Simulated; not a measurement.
# CH10AlNOSi2 + CH4: a complex and its separated parts

Computed with an electronic-structure code, Gaussian basis. Level: PBE0-D4/def2-TZVP structures, single points in def2-TZVPP, no counterpoise correction.

Levels: SPW92, PBE-D4, BLYP-D4, r2SCAN-D4, B97M-V, PBE0-D4, B3LYP-D4, r2SCAN0-D4, BHLYP-D4, CAM-B3LYP-D4, wB97X-V, wB97M-V, B2PLYP, PBE-QIDH, RPA on PBE, Hartree-Fock, MP2, CCSD, CCSD(T).

Cores are frozen in the correlated methods. B3LYP uses VWN-RPA correlation. B2PLYP carries no dispersion term here.

## (1) The starting structure

The complex: 21 atoms, charge 0, spin multiplicity 1.

Atoms are counted from 1 here; the program's logs count them from 0.

Bond lengths: Al1–C3 1.936 Å, Al1–N4 1.806 Å, Al1–O8 1.696 Å, C2–H7 1.093 Å, C2–H9 1.090 Å, C2–H10 1.092 Å, C2–H11 1.089 Å, C3–H12 1.094 Å, C3–H13 1.093 Å, C3–H14 1.093 Å, N4–Si5 1.727 Å, N4–Si6 1.732 Å, Si5–H15 1.489 Å, Si5–H16 1.490 Å, Si5–H17 1.488 Å, Si6–H18 1.488 Å, Si6–H19 1.490 Å, Si6–H20 1.489 Å and more. Angles: C3–Al1–N4 119.8°, C3–Al1–O8 119.8°, N4–Al1–O8 120.2°, H7–C2–H9 108.4°, H7–C2–H10 111.1°, H7–C2–H11 109.7°, H9–C2–H10 108.3°, H9–C2–H11 109.7°, H10–C2–H11 109.7°, Al1–C3–H12 111.0°, Al1–C3–H13 112.2°, Al1–C3–H14 110.9°, H12–C3–H13 107.0°, H12–C3–H14 107.4°, H13–C3–H14 108.1°, Al1–N4–Si5 123.1°, Al1–N4–Si6 119.3°, Si5–N4–Si6 117.7° and more.

Coordinates:

```
atom    x (Å)    y (Å)    z (Å)
 Al1  -0.0029   0.6254  -0.9696
  C2   1.2095   1.5217   1.7639
  C3   1.8076   0.4126  -1.6226
  N4  -0.8776  -0.7932  -0.2737
 Si5  -2.4911  -0.6994   0.3336
 Si6  -0.0602  -2.3158  -0.1533
  H7   0.6752   2.2286   1.1246
  O8  -0.8059   2.1044  -1.1799
  H9   1.1340   1.8664   2.7949
 H10   0.7675   0.5246   1.7021
 H11   2.2566   1.4772   1.4674
 H12   1.8150  -0.0378  -2.6200
 H13   2.4062  -0.2339  -0.9750
 H14   2.3113   1.3795  -1.6962
 H15  -2.5638  -1.0698   1.7744
 H16  -2.9847   0.7001   0.1957
 H17  -3.4220  -1.5925  -0.4086
 H18   0.5254  -2.7234  -1.4588
 H19   1.0485  -2.2714   0.8415
 H20  -1.0343  -3.3551   0.2819
 H21  -1.7143   2.2518  -0.9223
```

Its parts: CH10AlNOSi2 holds atoms 1, 3, 4, 5, 6, 8, 12, 13, 14, 15, 16, 17, 18, 19, 20, 21; CH4 holds atoms 2, 7, 9, 10, 11. Each part counts its atoms afresh in its own runs.

## (2) Relaxing CH10AlNOSi2 alone

The input, relax-a/in.yaml:

```yaml
crystal:
  periodic: [false, false, false]
  atoms:
    - {symbol: Al, position_ang: [-0.002901, 0.625421, -0.969617]}
    - {symbol: C, position_ang: [1.807580, 0.412577, -1.622609]}
    - {symbol: N, position_ang: [-0.877583, -0.793164, -0.273740]}
    - {symbol: Si, position_ang: [-2.491084, -0.699391, 0.333608]}
    - {symbol: Si, position_ang: [-0.060247, -2.315810, -0.153340]}
    - {symbol: O, position_ang: [-0.805863, 2.104423, -1.179898]}
    - {symbol: H, position_ang: [1.815020, -0.037765, -2.620024]}
    - {symbol: H, position_ang: [2.406184, -0.233914, -0.974952]}
    - {symbol: H, position_ang: [2.311290, 1.379462, -1.696190]}
    - {symbol: H, position_ang: [-2.563820, -1.069764, 1.774442]}
    - {symbol: H, position_ang: [-2.984677, 0.700113, 0.195671]}
    - {symbol: H, position_ang: [-3.422025, -1.592495, -0.408605]}
    - {symbol: H, position_ang: [0.525381, -2.723435, -1.458842]}
    - {symbol: H, position_ang: [1.048491, -2.271413, 0.841485]}
    - {symbol: H, position_ang: [-1.034272, -3.355143, 0.281921]}
    - {symbol: H, position_ang: [-1.714286, 2.251801, -0.922311]}
basis:
  gaussian: {orbitals: def2-TZVP}
hamiltonian: {xc: pbe0, dispersion: d4}
relax: {f_tol: 0.005, max_steps: 200}
```

The run is started by

```console
$ dft run in.yaml --threads 4 --pin off --events-out ev --progress --plain --max-ram 46080MiB --backend cuda --devices 0, --max-vram 37GiB
```

**Question.** How long does this run take on 1 × a share of an NVIDIA H100 with 4 threads of AMD EPYC 7R13, shared host?

About 26 s.
